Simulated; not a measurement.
**An O vacancy in spinel ZnAl2O4, 55 atoms, charge 0**

Wanted: path and barrier of the jump (PBEsol and HSE06).

Method: density functional theory in the unnamed code, PAW datasets, plane waves.

## Step 1: The system as built

55 atoms (8 Zn, 16 Al, 31 O); a = 8.091 Å, b = 8.091 Å, c = 8.091 Å, α = 90.00°, β = 90.00°, γ = 90.00°. All atoms were shaken off their sites by about 0.02 Å along each axis; atoms next to an added one may be pushed further to make room. Defect site 1: (0.486, 0.486, 0.264).

Steps to follow: (2) PBEsol relaxation at the single k point (¼, ¼, ¼), on 1 × NVIDIA GB200 with 8 threads of Arm Neoverse-V2; (3) HSE06 single point at the single k point (¼, ¼, ¼), on 1 × NVIDIA GB200 with 8 threads of Arm Neoverse-V2; (4) PBEsol band at the single k point (¼, ¼, ¼), on 1 × NVIDIA GB200 with 8 threads of Arm Neoverse-V2; (5) HSE06 single point at the single k point (¼, ¼, ¼), on 1 × NVIDIA GB200 with 8 threads of Arm Neoverse-V2.

## Step 2: Relaxing the atoms with PBEsol

in.yaml

```yaml
crystal:
  lattice:
    - [8.090807, 0.000000, 0.000000]
    - [0.000000, 8.090807, 0.000000]
    - [0.000000, 0.000000, 8.090807]
  atoms:
    - { symbol: Zn, position: [0.871768, 0.374620, 0.375941] }
    - { symbol: Zn, position: [0.379144, 0.878384, 0.374243] }
    - { symbol: Zn, position: [0.371646, 0.373892, 0.876804] }
    - { symbol: Zn, position: [0.121485, 0.122380, 0.124177] }
    - { symbol: Zn, position: [0.877292, 0.874539, 0.880909] }
    - { symbol: Zn, position: [0.626428, 0.625922, 0.123024] }
    - { symbol: Zn, position: [0.624558, 0.122761, 0.619985] }
    - { symbol: Zn, position: [0.127353, 0.628197, 0.629553] }
    - { symbol: Al, position: [0.500584, 0.999851, 0.999319] }
    - { symbol: Al, position: [0.744570, 0.245220, 0.997685] }
    - { symbol: Al, position: [0.752435, 0.002347, 0.247528] }
    - { symbol: Al, position: [0.001795, 0.501085, 0.003011] }
    - { symbol: Al, position: [0.253133, 0.747679, 0.999882] }
    - { symbol: Al, position: [0.001792, 0.999157, 0.498547] }
    - { symbol: Al, position: [0.504206, 0.499580, 0.500386] }
    - { symbol: Al, position: [0.251540, 0.249327, 0.502165] }
    - { symbol: Al, position: [0.248221, 0.499874, 0.258099] }
    - { symbol: Al, position: [0.501500, 0.250996, 0.248252] }
    - { symbol: Al, position: [0.750758, 0.751406, 0.497275] }
    - { symbol: Al, position: [0.251262, 0.997882, 0.749625] }
    - { symbol: Al, position: [0.755308, 0.501501, 0.745869] }
    - { symbol: Al, position: [0.999606, 0.749664, 0.248911] }
    - { symbol: Al, position: [0.000476, 0.249203, 0.752860] }
    - { symbol: Al, position: [0.497854, 0.749185, 0.745890] }
    - { symbol: O, position: [0.515122, 0.014666, 0.235687] }
    - { symbol: O, position: [0.732595, 0.235350, 0.239194] }
    - { symbol: O, position: [0.514496, 0.236288, 0.012634] }
    - { symbol: O, position: [0.733749, 0.015356, 0.012986] }
    - { symbol: O, position: [0.014302, 0.514389, 0.234630] }
    - { symbol: O, position: [0.238849, 0.735719, 0.239114] }
    - { symbol: O, position: [0.011053, 0.733473, 0.006540] }
    - { symbol: O, position: [0.235307, 0.510473, 0.010569] }
    - { symbol: O, position: [0.015060, 0.015355, 0.733563] }
    - { symbol: O, position: [0.232390, 0.234757, 0.736242] }
    - { symbol: O, position: [0.010729, 0.235810, 0.511232] }
    - { symbol: O, position: [0.236499, 0.015130, 0.514236] }
    - { symbol: O, position: [0.264918, 0.266616, 0.260434] }
    - { symbol: O, position: [0.484482, 0.262874, 0.482349] }
    - { symbol: O, position: [0.264227, 0.489375, 0.485711] }
    - { symbol: O, position: [0.515634, 0.516118, 0.731798] }
    - { symbol: O, position: [0.737807, 0.740412, 0.735620] }
    - { symbol: O, position: [0.513216, 0.734755, 0.515169] }
    - { symbol: O, position: [0.737359, 0.514500, 0.514584] }
    - { symbol: O, position: [0.764496, 0.761539, 0.265643] }
    - { symbol: O, position: [0.986038, 0.982993, 0.261394] }
    - { symbol: O, position: [0.978936, 0.763888, 0.490710] }
    - { symbol: O, position: [0.766390, 0.985306, 0.485316] }
    - { symbol: O, position: [0.764061, 0.265470, 0.767012] }
    - { symbol: O, position: [0.985643, 0.493330, 0.764156] }
    - { symbol: O, position: [0.982199, 0.262965, 0.986129] }
    - { symbol: O, position: [0.761275, 0.487713, 0.986039] }
    - { symbol: O, position: [0.260217, 0.763845, 0.765231] }
    - { symbol: O, position: [0.490211, 0.985278, 0.761820] }
    - { symbol: O, position: [0.481678, 0.764449, 0.982855] }
    - { symbol: O, position: [0.265253, 0.989435, 0.984105] }
  symmetry: { detect: false }
kpoints:
  mp_grid: { grid: [1, 1, 1], shift: [0.25, 0.25, 0.25] }
hamiltonian:
  xc: pbesol
scf:
  occupations: { method: fermi_dirac, width: 0.01 }
relax:
  f_tol: 0.03
  max_steps: 80
  escape_saddle: false
  adjacent_minimum: "off"
output:
  forces: true
  eigenvalues: true
  populations: true
```

Started as:

```bash
> dft run in.yaml --threads 8 --pin off --max-ram 118750MiB --runs-dir r --events-out ev --progress --plain --backend cuda --devices 0, --max-vram 170GiB
```

From the report of the run (the log itself wasn't saved):

```csv
item,value
plane waves,10395
k points,1
bands,220
electrons,330
SCF iterations of the last step,7
free energy (eV),-52091.8883
E at zero smearing (eV),-52091.8883
Fermi energy (eV),10.491
largest force (eV/Å),0.016 on atom 44
```

It took 3.1 s on 1 × NVIDIA GB200 with 8 threads of Arm Neoverse-V2, shared host; peak host memory 1.7 GiB.

Step by step:

```csv
accepted step,energy change (eV),largest force component (eV/Å),SCF cycles
1,0.000,1.321,6
2,-0.611,0.877,6
3,-1.004,0.347,6
4,-1.076,0.077,6
5,-1.077,0.013,7
```

Largest shifts, less the median shift:

```csv
atom,shift (Å),dx,dy,dz
Zn6,0.485,-0.280,-0.281,0.279
Al17,0.096,-0.016,0.022,-0.092
Al21,0.082,-0.049,-0.006,0.066
O46,0.076,0.063,0.001,-0.043
O54,0.073,0.034,-0.037,0.053
Al24,0.072,0.027,-0.002,0.066
O38,0.069,0.042,0.051,-0.019
Al11,0.065,-0.026,-0.060,0.007
```

Distances from the vacant site:

```csv
atom,before (Å),after (Å),own shift (Å)
Zn6,1.967,1.489,0.477
Al18,1.910,1.945,0.039
Al15,1.922,1.946,0.039
Al17,1.928,1.949,0.100
O38,2.527,2.470,0.077
O39,2.538,2.472,0.067
O37,2.521,2.473,0.049
O43,2.881,2.886,0.009
```

Top filled level 8.777 eV, lowest empty level 12.205 eV: 3.43 eV apart at the single k point (¼, ¼, ¼). This point lies off Γ, so the spacing can exceed the gap by much.

## Step 3: HSE06 on the final geometry

in.yaml

```yaml
crystal:
  lattice:
    - [8.090807, 0.000000, 0.000000]
    - [0.000000, 8.090807, 0.000000]
    - [0.000000, 0.000000, 8.090807]
  atoms:
    - { symbol: Zn, position: [0.872163, 0.375614, 0.373936] }
    - { symbol: Zn, position: [0.375428, 0.872440, 0.373842] }
    - { symbol: Zn, position: [0.375340, 0.375615, 0.877177] }
    - { symbol: Zn, position: [0.125999, 0.126241, 0.123637] }
    - { symbol: Zn, position: [0.875215, 0.875391, 0.873892] }
    - { symbol: Zn, position: [0.592074, 0.592122, 0.157071] }
    - { symbol: Zn, position: [0.625803, 0.126174, 0.623864] }
    - { symbol: Zn, position: [0.125931, 0.626158, 0.623901] }
    - { symbol: Al, position: [0.501518, 0.996025, 0.999991] }
    - { symbol: Al, position: [0.750852, 0.250420, 0.998628] }
    - { symbol: Al, position: [0.749568, 0.995875, 0.248000] }
    - { symbol: Al, position: [0.995787, 0.501732, 0.999952] }
    - { symbol: Al, position: [0.250212, 0.751062, 0.998735] }
    - { symbol: Al, position: [0.001128, 0.001336, 0.497960] }
    - { symbol: Al, position: [0.503207, 0.503487, 0.503124] }
    - { symbol: Al, position: [0.252126, 0.252347, 0.497335] }
    - { symbol: Al, position: [0.246514, 0.503500, 0.246346] }
    - { symbol: Al, position: [0.503220, 0.247005, 0.246184] }
    - { symbol: Al, position: [0.750808, 0.751095, 0.499166] }
    - { symbol: Al, position: [0.251436, 0.001344, 0.748361] }
    - { symbol: Al, position: [0.749608, 0.501716, 0.753588] }
    - { symbol: Al, position: [0.995486, 0.749847, 0.247984] }
    - { symbol: Al, position: [0.001152, 0.251643, 0.748316] }
    - { symbol: Al, position: [0.501531, 0.749806, 0.753677] }
    - { symbol: O, position: [0.513623, 0.013459, 0.235967] }
    - { symbol: O, position: [0.737238, 0.234064, 0.234885] }
    - { symbol: O, position: [0.514695, 0.234037, 0.012204] }
    - { symbol: O, position: [0.736826, 0.014008, 0.012754] }
    - { symbol: O, position: [0.013094, 0.513905, 0.235961] }
    - { symbol: O, position: [0.233810, 0.737459, 0.234914] }
    - { symbol: O, position: [0.013770, 0.737026, 0.012797] }
    - { symbol: O, position: [0.233759, 0.514840, 0.012314] }
    - { symbol: O, position: [0.015432, 0.015639, 0.734164] }
    - { symbol: O, position: [0.238399, 0.238637, 0.732983] }
    - { symbol: O, position: [0.016509, 0.238759, 0.510958] }
    - { symbol: O, position: [0.238582, 0.016723, 0.511023] }
    - { symbol: O, position: [0.269787, 0.270101, 0.259981] }
    - { symbol: O, position: [0.490016, 0.270087, 0.479620] }
    - { symbol: O, position: [0.269764, 0.490290, 0.479691] }
    - { symbol: O, position: [0.513644, 0.513826, 0.736524] }
    - { symbol: O, position: [0.736577, 0.736817, 0.735518] }
    - { symbol: O, position: [0.514557, 0.737439, 0.515630] }
    - { symbol: O, position: [0.737160, 0.514847, 0.515580] }
    - { symbol: O, position: [0.760458, 0.760786, 0.263538] }
    - { symbol: O, position: [0.986337, 0.986571, 0.261988] }
    - { symbol: O, position: [0.987014, 0.764882, 0.485005] }
    - { symbol: O, position: [0.764665, 0.987311, 0.485026] }
    - { symbol: O, position: [0.764904, 0.264773, 0.762444] }
    - { symbol: O, position: [0.986091, 0.487534, 0.763215] }
    - { symbol: O, position: [0.987067, 0.264627, 0.984744] }
    - { symbol: O, position: [0.760560, 0.486417, 0.988925] }
    - { symbol: O, position: [0.264576, 0.765076, 0.762537] }
    - { symbol: O, position: [0.487304, 0.986312, 0.763279] }
    - { symbol: O, position: [0.486181, 0.760755, 0.989021] }
    - { symbol: O, position: [0.264397, 0.987274, 0.984787] }
  symmetry: { detect: false }
kpoints:
  mp_grid: { grid: [1, 1, 1], shift: [0.25, 0.25, 0.25] }
hamiltonian:
  xc: hse06
scf:
  occupations: { method: fermi_dirac, width: 0.01 }
output:
  forces: true
  eigenvalues: true
  populations: true
  eigenstates: { kpoints: [[0.25, 0.25, 0.25]], e_range: [-6.0, 6.0], localisation: true }
```

Started as:

```bash
> dft run in.yaml --threads 8 --pin off --max-ram 118750MiB --runs-dir r --events-out ev --progress --plain --backend cuda --devices 0, --max-vram 170GiB
```

The log of the run:

```text
Pseudopotentials: kind: paw
Functional definition: HSE06
  parameter a = 0.25
  parameter omega = 0.11/bohr
  exchange = pbe_x - a*pbe_x_sr(omega) + a*exact_x_sr(omega)
  correlation = pbe_c
Crystal: 55 atoms, lattice volume = 529.634 Å³
Basis set: ecut = 420 eV, 10395 PW (Γ), exchange–correlation on 120×120×120 points (8 copies of the dense FFT grid, shifted against one another)
Bands: 220, of which v1, the nominal top of the filled ones, is band 165 counted from 1 (164 counted from 0)
Symmetry: 1 space group operations
k-points: 1
Non-local potential: Zn, projectors of the file, l = 0: 2, l = 1: 2, l = 2: 3, l = 3: 1
Non-local potential: Al, projectors of the file, l = 0: 2, l = 1: 2, l = 2: 1
Non-local potential: O, projectors of the file, l = 0: 2, l = 1: 2, l = 2: 1
PAW form: soft (Blöchl's): semilocal exchange-correlation on the pseudo side does not see the compensation charge
PAW frozen core: Zn, regenerated for the run's functional, and the local potential with it (the file was generated under x = pbe(κ = 0.804, μ = 0.2195149727645171), c = pbe(β = 0.06672455060314922))
PAW frozen core: Al, regenerated for the run's functional, and the local potential with it (the file was generated under x = pbe(κ = 0.804, μ = 0.2195149727645171), c = pbe(β = 0.06672455060314922))
PAW frozen core: O, regenerated for the run's functional, and the local potential with it (the file was generated under x = pbe(κ = 0.804, μ = 0.2195149727645171), c = pbe(β = 0.06672455060314922))
PAW one-centre angular grid: Zn, 590 points (default); XC on 64 Gauss nodes
PAW one-centre angular grid: Al, 110 points (default); XC on 64 Gauss nodes
PAW one-centre angular grid: O, 110 points (default); XC on 96 Gauss nodes
Initial density: superposition of atomic densities (neutral atoms: chi_scale 0, normalization atom), corrected by the library's trained network
Initial wavefunctions: pseudopotential atomic-orbital guess
Functional: x = pbe(κ = 0.804, μ = 0.2195149727645171), c = pbe(β = 0.06672455060314922), warm-up for x = pbe(κ = 0.804, μ = 0.2195149727645171) + 0.25 (exact − pbe) at short range (hse, ω = 0.20786987370883472 Å⁻¹), c = pbe(β = 0.06672455060314922); HSE06 as pw.x's `hse` composes it (authors' and Libxc's form: `xc: wpbeh`)
SCF iter   1: F=—  HF=-52806.065146 eV  |F-HF|=—  |Δ(HF+E_count)|=         —  Δρ=2.65e-3  dr2=4.73e-2  ethr=1.77e-3  ⟨swp⟩=12.0  Hψ=1226  notcnv=0
preconditioner: auto → none  [insulator: Δε(μ)=3.417 eV  Ē_g=15.636 eV  σ=0.010 eV  W_gap=1.00  n_scr=146 (ndim 8)  ℏωp=29.3 eV  f_vac=0.001  D(μ)=0.00/eV (n_scr^D=0)]
iter 2 solved again at ethr=1.33e-6 eV; its pass at ethr=1.43e-5 eV (dr2=4.38e-3 eV) is discarded
SCF iter   2: F=—  HF=-52806.062008 eV  |F-HF|=—  |Δ(HF+E_count)|=   3.14e-3  Δρ=1.08e-3  dr2=4.32e-3  ethr=1.33e-6  ⟨swp⟩=3.0  Hψ=1140  notcnv=0
[... 1 line left out ...]
SCF 1 stopped early in 3 iterations: F = -52806.062171 eV  dr2 = 7.04e-4
Initial density: handed on by an earlier stage of this run
Initial wavefunctions: those handed on with the density
Functional: x = pbe(κ = 0.804, μ = 0.2195149727645171) + 0.25 (exact − pbe) at short range (hse, ω = 0.20786987370883472 Å⁻¹), c = pbe(β = 0.06672455060314922); HSE06 as pw.x's `hse` composes it (authors' and Libxc's form: `xc: wpbeh`)
[... 1 line left out ...]
Frozen-core exchange: fock
[... 8 lines left out ...]
SCF 2 stopped early in 7 iterations: F = -52810.866846 eV  dr2 = 1.08e-5
  Residual-converged pass: ⟨swp⟩=4.0  Hψ=551  notcnv=0  max |occ|·‖R‖ = 5.0e-6 eV (tolerance 6.7e-6 eV)  dr2=1.08e-5  dr2_onsite=1.50e-6  max |Δocc| = 0.0e0
hybrid outer 1: dexx = +1.556e-1 eV, tail = 3.37e-4 eV
[... 3 lines left out ...]
SCF iter   3: F=—  HF=-52810.861972 eV  |F-HF|=—  |Δ(HF+E_count)|=   5.48e-6  Δρ=1.21e-5  dr2=4.43e-7  ethr=3.81e-10  ⟨swp⟩=7.0  Hψ=661  notcnv=0
SCF iter   4: F=—  HF=-52810.861972 eV  |F-HF|=—  |Δ(HF+E_count)|=   4.55e-8  Δρ=3.91e-6  dr2=5.48e-8  ethr=1.25e-10  ⟨swp⟩=3.0  Hψ=424  notcnv=0
SCF iter   5: F=-52810.861972 eV  HF=-52810.861972 eV  |F-HF|=3.71e-8  |Δ(HF+E_count)|=   1.47e-7  Δρ=2.87e-6  dr2=3.69e-8  ethr=1.03e-11  ⟨swp⟩=9.0  Hψ=707  notcnv=0
SCF 3 converged in 5 iterations: F = -52810.861972 eV  dr2 = 3.69e-8
  Residual-converged pass: ⟨swp⟩=2.0  Hψ=385  notcnv=0  max |occ|·‖R‖ = 2.2e-6 eV (tolerance 2.3e-6 eV)  dr2=3.69e-8  dr2_onsite=9.72e-9  max |Δocc| = 0.0e0
[... from here the SCF cycle lines were not kept, up to the last twenty ...]
hybrid outer 2: dexx = +5.926e-6 eV, tail = 1.47e-7 eV, Δε = 2.00e-3 eV (about 5.24e-5 eV left of the loop's levels), ΔF = 3.45e-3 eV/Å (tail 4.45e-4)
NSCF: frozen V_eff on 1 k-points
hybrid SCF converged: 2 outer / 12 inner (+3 warm-up), last move |dexx| = 5.93e-6 eV, tail = 1.47e-7 eV
Stability not checked: this state was not tested for a lower state beside it, because the functional holds exact exchange (a hybrid, or Hartree-Fock), whose exchange loop this test does not read (fock_operator; see scf.lower_state_search)
Free energy (F): -52810.861972 eV
Harris-Foulkes:  -52810.861972 eV  (|F-HF|=3.71e-8)
Internal energy: -52810.861972 eV  (E = F + TS)
E sigma→0 (E₀):  -52810.861972 eV
Fermi energy:    10.613479 eV
--- Per-component energies (eV) ---
  E_band       = -104.172476
  E_kinetic    = 7029.623248
  E_local      = -24668.006405  (includes V_loc(G=0)·N_el)
  E_nonlocal   = 6580.778480
  E_hartree    = 9980.832597
  E_xc         = -3254.179760
  E_vxc        = -3076.018808  (∫ρ·V_xc dr)
  E_exx        = -1015.757768  (= α·E_x^exact, valence–valence)
  E_paw        = -26871.931930  (= ΣΔE_a)
  E_vpaw       = -3900.774271  (= ΣTr[D̂ρ^β])
  E_aug_tail   = 0.074399  (compensation charges beyond the density's cutoff)
  E_ewald      = -20595.876134
  E_core_change = 3.581309  (= ΣΔE_core)
  E_smearing   = -0.000000  (= −TS)
  E_closure    = -0.000008  (closes the sum)
  Σ components = -52810.861972   (vs F -52810.861972, Δ=7.28e-12)
--- Forces (eV/Å), atoms counted from 1 ---
  atom   1  Zn     0.01486330    -0.00230711     0.00475288
  atom   2  Zn    -0.00483939     0.01409055     0.01022807
  atom   3  Zn    -0.00439358    -0.00412964    -0.00983386
  atom   4  Zn     0.00106434     0.00135905     0.01383271
  atom   5  Zn    -0.01486466    -0.01175362     0.02132324
  atom   6  Zn     0.06630649     0.07399054    -0.06939572
  atom   7  Zn    -0.01178818     0.00104025    -0.00724133
  atom   8  Zn    -0.00012263    -0.01481827    -0.00727986
  atom   9  Al     0.00760705    -0.00362340    -0.00768784
  atom  10  Al     0.00303007    -0.00037156     0.00778865
  atom  11  Al     0.00488388     0.00416582    -0.00865589
  atom  12  Al    -0.00145430     0.00750973    -0.00630208
  atom  13  Al    -0.00045172    -0.00078783     0.00455594
  atom  14  Al    -0.00300929    -0.00231465    -0.00916009
  atom  15  Al    -0.00600873    -0.00611923     0.12364131
  atom  16  Al    -0.00203822    -0.00289365     0.00417267
  atom  17  Al    -0.12675112    -0.00388968    -0.00191347
  atom  18  Al    -0.00050029    -0.13401382     0.00880719
  atom  19  Al    -0.00503921    -0.00375434     0.00260255
  atom  20  Al     0.00859025    -0.00427205     0.00446865
  atom  21  Al     0.00599197     0.00686254     0.00682523
  atom  22  Al     0.01185418     0.00259096    -0.00945998
  atom  23  Al    -0.00547746     0.00933097     0.00574500
  atom  24  Al     0.00289644     0.00712582     0.00542607
  atom  25  O      0.12570320     0.13473922    -0.12968462
  atom  26  O     -0.14270730    -0.10703752    -0.12686838
  atom  27  O      0.11825649    -0.11139119     0.14124457
  atom  28  O     -0.13107480     0.11549619     0.12483326
  atom  29  O      0.13114052     0.12226231    -0.12391147
  atom  30  O     -0.11049220    -0.14202200    -0.12301789
  atom  31  O      0.11523121    -0.12839405     0.12038186
  atom  32  O     -0.11016869     0.12577981     0.13820085
  atom  33  O      0.12398723     0.12256731    -0.13191543
  atom  34  O     -0.11597289    -0.11752299    -0.12023210
  atom  35  O      0.12052834    -0.12432717     0.12362197
  atom  36  O     -0.12622979     0.11879547     0.11848025
  atom  37  O      0.10713752     0.10525479     0.10530921
  atom  38  O     -0.11997862     0.10852313    -0.09751630
  atom  39  O      0.11246060    -0.12162872    -0.10140461
  atom  40  O      0.12129773     0.12486172    -0.13699311
  atom  41  O     -0.11971490    -0.12137168    -0.11280899
  atom  42  O      0.12681856    -0.14478875     0.10907885
  atom  43  O     -0.14264034     0.12484724     0.11111795
  atom  44  O      0.13308870     0.13210619     0.12598718
  atom  45  O     -0.13723688    -0.13582705     0.13474381
  atom  46  O     -0.12745838     0.13085638    -0.11613670
  atom  47  O      0.12726964    -0.12901582    -0.11738488
  atom  48  O      0.11737349     0.11563210     0.12430890
  atom  49  O     -0.12237848    -0.12445621     0.12949431
  atom  50  O     -0.12769547     0.12530326    -0.12639453
  atom  51  O      0.12841382    -0.13487465    -0.12666313
  atom  52  O      0.11461324     0.12065364     0.12444332
  atom  53  O     -0.12399467    -0.12272489     0.12794454
  atom  54  O     -0.13191791     0.12946977    -0.12924973
  atom  55  O      0.12580073    -0.12499168    -0.12605066
  max |Σ_I F_I| component: 2.08e-4 eV/Å
--- Band table (eV) ---
[... 1 line left out ...]
--- Löwdin populations: 55 sites ---
  site symbol       q [e]
     0     Zn     10.4450
     1     Zn     10.4450
     2     Zn     10.4450
     3     Zn     10.4456
     4     Zn     10.4407
     5     Zn     10.7153
     6     Zn     10.4484
     7     Zn     10.4484
     8     Al      1.7439
     9     Al      1.7463
    10     Al      1.7381
    11     Al      1.7438
    12     Al      1.7463
    13     Al      1.7458
    14     Al      1.9398
    15     Al      1.7379
    16     Al      1.9372
    17     Al      1.9387
    18     Al      1.7477
    19     Al      1.7407
    20     Al      1.7385
    21     Al      1.7381
    22     Al      1.7407
    23     Al      1.7385
    24      O      6.9374
    25      O      6.9363
    26      O      6.9372
    27      O      6.9326
    28      O      6.9374
    29      O      6.9363
    30      O      6.9326
    31      O      6.9373
    32      O      6.9315
    33      O      6.9346
    34      O      6.9341
    35      O      6.9341
    36      O      6.9310
    37      O      6.9278
    38      O      6.9278
    39      O      6.9372
    40      O      6.9332
    41      O      6.9371
    42      O      6.9371
    43      O      6.9292
    44      O      6.9332
    45      O      6.9355
    46      O      6.9355
    47      O      6.9359
    48      O      6.9322
    49      O      6.9353
    50      O      6.9248
    51      O      6.9360
    52      O      6.9322
    53      O      6.9247
    54      O      6.9353
  spilling = 0.008371 (of n_electrons = 330.000000)
```

Run time: 7 s. Hardware: 1 × NVIDIA GB200 with 8 threads of Arm Neoverse-V2, shared host; peak host memory 2.4 GiB.

Top filled level 8.266 eV, lowest empty level 12.961 eV: 4.70 eV apart at the single k point (¼, ¼, ¼). This point lies off Γ, so the spacing can exceed the gap by much.

Frontier states and how far they spread:

```csv
level (eV),spin,filling,atoms sharing it,main element,its share,largest atom
0.00,both,2.00,7.5,O,0.36,Zn6 (0.31)
4.70,both,0.00,42.9,O,0.54,–
```

The largest force by HSE06 is 0.24 eV/Å, on O45: the geometry is not this level's minimum.

(Continued in part 2 of 2.)
